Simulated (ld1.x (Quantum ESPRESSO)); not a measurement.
# A TM potential for Tm, from input to tests

Do these settings give a usable potential? It is generated, then checked for transferability, scattering, ghosts and hardness.

The numbers are computed with ld1.x (Quantum ESPRESSO) 7.5 (PBEsol, scalar-relativistic, spin-unpolarised reference atom).

## Step 1: The design

The settings as typed:

| Item | Value |
| --- | --- |
| element | thulium (Tm, Z = 69) |
| type | norm-conserving Troullier–Martins (Kleinman–Bylander form) |
| frozen core | [Xe] |
| valence charge | 15 |
| reference configuration | 4f13 5d0 6s1 6p0 (charge +1) |
| partial waves | 6p (bound, empty): rc 3.80 bohr; 5d (bound, empty): rc 3.05 bohr; 4f (bound): rc 1.20 bohr; 6s (bound): rc 3.05 bohr |
| local potential | the s channel |
| core correction | a·sin(br)/r model core, default radius (core density twice the valence density) |

## Step 2: Generating the potential

Tm.in reads:

```
 &input
   title='Tm', zed=69., rel=1, dft='PBESOL', iswitch=3,
   config='[Xe] 4f13 5d0 6s1 6p0',
   nld=4, rlderiv=4.10, eminld=-3.0, emaxld=5.0, deld=0.02
 /
 &inputp
   pseudotype=2, tm=.true., lloc=0,
   nlcc=.true.,
   file_pseudopw='Tm.UPF', file_wfcaegen='ae.wfc', file_wfcncgen='nc.wfc', file_beta='beta', file_chi='chi'
 /
4
6P  2  1   0.00   0.00  3.80  3.80  0.0
5D  3  2   0.00   0.00  3.05  3.05  0.0
4F  4  3  13.00   0.00  1.20  1.20  0.0
6S  1  0   1.00   0.00  3.05  3.05  0.0
 &test
   configts(1)='4f13 5d0 6s1 6p0'
 /
```

On the command line:

```bash
$ ld1.x < Tm.in > Tm.out
```

What the program wrote to Tm.out (without the banner and most projector matrices):

```text
     Program LD1 v.7.5
     --------------------------- All-electron run ----------------------------

     Tm
     scalar relativistic calculation

     atomic number is 69.00
     dft =PBESOL   lsd =0 sic =0 latt =0  beta=0.20 tr2=1.0E-14
     Exchange-correlation= PBESOL
                           (   1   4  10   8   0   0   0)
     mesh =1269 r(mesh) = 101.07810 a.u. xmin = -7.00 dx = 0.01250
     1 Ry =  13.60569312 eV, c = 137.03599908

     n l     nl                  e(Ry)          e(Ha)          e(eV)
     1 0     1S 1( 2.00)     -4356.6559     -2178.3280    -59275.3237
     2 0     2S 1( 2.00)      -735.4612      -367.7306    -10006.4594
     2 1     2P 1( 6.00)      -649.4579      -324.7289     -8836.3246
     3 0     3S 1( 2.00)      -165.6507       -82.8253     -2253.7919
     3 1     3P 1( 6.00)      -139.6135       -69.8068     -1899.5391
     4 0     4S 1( 2.00)       -33.0019       -16.5010      -449.0142
     4 1     4P 1( 6.00)       -24.4469       -12.2234      -332.6163
     3 2     3D 1(10.00)      -107.4691       -53.7345     -1462.1913
     5 0     5S 1( 2.00)        -4.4223        -2.2111       -60.1679
     5 1     5P 1( 6.00)        -2.4746        -1.2373       -33.6690
     4 2     4D 1(10.00)       -13.0923        -6.5461      -178.1298
     4 3     4F 1(13.00)        -0.7206        -0.3603        -9.8047
     5 2     5D 1( 0.00)        -0.4834        -0.2417        -6.5764
     6 0     6S 1( 1.00)        -0.6727        -0.3363        -9.1520
     6 1     6P 1( 0.00)        -0.4014        -0.2007        -5.4612

     final scf error:  1.9E-15 reached in  32 iterations

     Etot =  -27125.911259 Ry,  -13562.955630 Ha, -369066.824273 eV

     Ekin =   29485.894572 Ry,   14742.947286 Ha,  401176.033009 eV
     Encl =  -66652.092046 Ry,  -33326.046023 Ha, -906847.910380 eV
     Eh   =   10601.698770 Ry,    5300.849385 Ha,  144243.460048 eV
     Exc  =    -561.412556 Ry,    -280.706278 Ha,   -7638.406951 eV

     normalization and overlap integrals

     s(1S/1S) =  1.000000  <r> =   0.0200  <r2> =    0.0005  r(max) =   0.0126
     s(2S/2S) =  1.000000  <r> =   0.0849  <r2> =    0.0085  r(max) =   0.0718
     s(2P/2P) =  1.000000  <r> =   0.0754  <r2> =    0.0069  r(max) =   0.0588
     s(3S/3S) =  1.000000  <r> =   0.2210  <r2> =    0.0558  r(max) =   0.2026
     s(3P/3P) =  1.000000  <r> =   0.2204  <r2> =    0.0563  r(max) =   0.2001
     s(4S/4S) =  1.000000  <r> =   0.4979  <r2> =    0.2800  r(max) =   0.4623
     s(4P/4P) =  1.000000  <r> =   0.5286  <r2> =    0.3181  r(max) =   0.4860
     s(3D/3D) =  1.000000  <r> =   0.1999  <r2> =    0.0469  r(max) =   0.1638
     s(5S/5S) =  1.000000  <r> =   1.2300  <r2> =    1.7059  r(max) =   1.0952
     s(5P/5P) =  1.000000  <r> =   1.4696  <r2> =    2.4647  r(max) =   1.2566
     s(4D/4D) =  1.000000  <r> =   0.5718  <r2> =    0.3799  r(max) =   0.4983
     s(4F/4F) =  1.000000  <r> =   0.8055  <r2> =    0.9009  r(max) =   0.4983
     s(5D/5D) =  1.000000  <r> =   2.7883  <r2> =    9.4953  r(max) =   1.9707
     s(6S/6S) =  1.000000  <r> =   3.5746  <r2> =   14.4082  r(max) =   3.0907
     s(6P/6P) =  1.000000  <r> =   4.6979  <r2> =   24.9138  r(max) =   4.0690

     ------------------------ End of All-electron run ------------------------

     --------------------- Generating NC pseudopotential ---------------------

      Generating local pot.: lloc=0, matching radius rcloc =   3.0500

      Computing core charge for nlcc:

       r > 0.64 : true rho core
       r < 0.64 : rho core = a sin(br)/r    a=  79.30  b=   3.94

      Integrated core pseudo-charge :  26.23

      Wfc   6P  rcut= 3.822  Using Troullier-Martins method

      Wfc   5D  rcut= 3.052  Using Troullier-Martins method

      Wfc   4F  rcut= 1.210  Using Troullier-Martins method

     ------------------- End of pseudopotential generation -------------------

     [... the all-electron block is printed once more ...]


     Computing logarithmic derivative in   4.09458
     Computing logarithmic derivative in   4.09458
     Computing the partial wave expansion
       no projector for channel:   0
     R is outside the sphere for l=    1 j= 0.00
     R is outside the sphere for l=    2 j= 0.00
     R is outside the sphere for l=    3 j= 0.00

     ---------------------- Testing the pseudopotential ----------------------

     Tm
     scalar relativistic calculation

     atomic number is 69.00   valence charge is 15.00
     dft =PBESOL   lsd =0 sic =0 latt =0  beta=0.20 tr2=1.0E-14
     mesh =1269 r(mesh) = 101.07810 xmin = -7.00 dx = 0.01250

     n l     nl             e AE (Ry)        e PS (Ry)    De AE-PS (Ry)
     4 3     4F   1(13.00)       -0.72063       -0.72063       -0.00001
     3 2     5D   1( 0.00)       -0.48335       -0.48335        0.00000
     1 0     6S   1( 1.00)       -0.67266       -0.67266        0.00000
     2 1     6P   1( 0.00)       -0.40139       -0.40139        0.00000

     eps = 8.1E-15  iter = 10

     Etot =  -27125.911259 Ry,  -13562.955630 Ha, -369066.824273 eV
     Etotps =  -272.675769 Ry,    -136.337885 Ha,   -3709.942840 eV

     Ekin =     455.931643 Ry,     227.965822 Ha,    6203.266023 eV
     Encl =    -326.379300 Ry,    -163.189650 Ha,   -4440.616602 eV
     Ehrt =     196.178658 Ry,      98.089329 Ha,    2669.146625 eV
     Ecxc =    -114.271718 Ry,     -57.135859 Ha,   -1554.745921 eV
     (Ecc =     -69.621723 Ry,     -34.810861 Ha,    -947.251795 eV)
     Epseu=    -484.135053 Ry,    -242.067527 Ha,   -6586.992965 eV

     ---------------------- End of pseudopotential test ----------------------
```

It took 5.1 s on 1 thread of Intel Xeon Platinum 8488C, shared host. (Generation and the later configuration tests together.)

All-electron and pseudo partial waves u(r) = r·R(r), from the program's wave files:

```
r (bohr)    5d AE   5d PS    6s AE   6s PS
   0.190   0.0860  0.0035  -0.1032  0.0133
   0.380  -0.2198  0.0267   0.1719  0.0277
   0.570  -0.1613  0.0821   0.0092  0.0447
   0.760   0.0511  0.1708  -0.2109  0.0657
   0.950   0.2531  0.2818  -0.2856  0.0924
   1.140   0.4038  0.3965  -0.2343  0.1265
   1.330   0.5045  0.4960  -0.1148  0.1695
   1.520   0.5659  0.5678   0.0285  0.2222
   1.710   0.5986  0.6086   0.1690  0.2836
   1.900   0.6109  0.6228   0.2931  0.3510
   2.090   0.6091  0.6182   0.3952  0.4192
   2.280   0.5977  0.6027   0.4745  0.4821
   2.470   0.5801  0.5819   0.5325  0.5341
   2.660   0.5585  0.5588   0.5716  0.5717
   2.850   0.5343  0.5343   0.5944  0.5945
   3.040   0.5087  0.5087   0.6040  0.6040
   3.230   0.4822  0.4822   0.6026  0.6026
   3.420   0.4555  0.4555   0.5923  0.5923
   3.610   0.4287  0.4287   0.5750  0.5750
   3.800   0.4020  0.4020   0.5524  0.5524
   3.990   0.3758  0.3758   0.5257  0.5257
   4.180   0.3501  0.3501   0.4962  0.4962
   4.370   0.3251  0.3251   0.4650  0.4650
   4.560   0.3011  0.3011   0.4331  0.4331
   4.750   0.2782  0.2782   0.4012  0.4012
   4.940   0.2565  0.2565   0.3698  0.3698
```

[end of part 1 of 2]
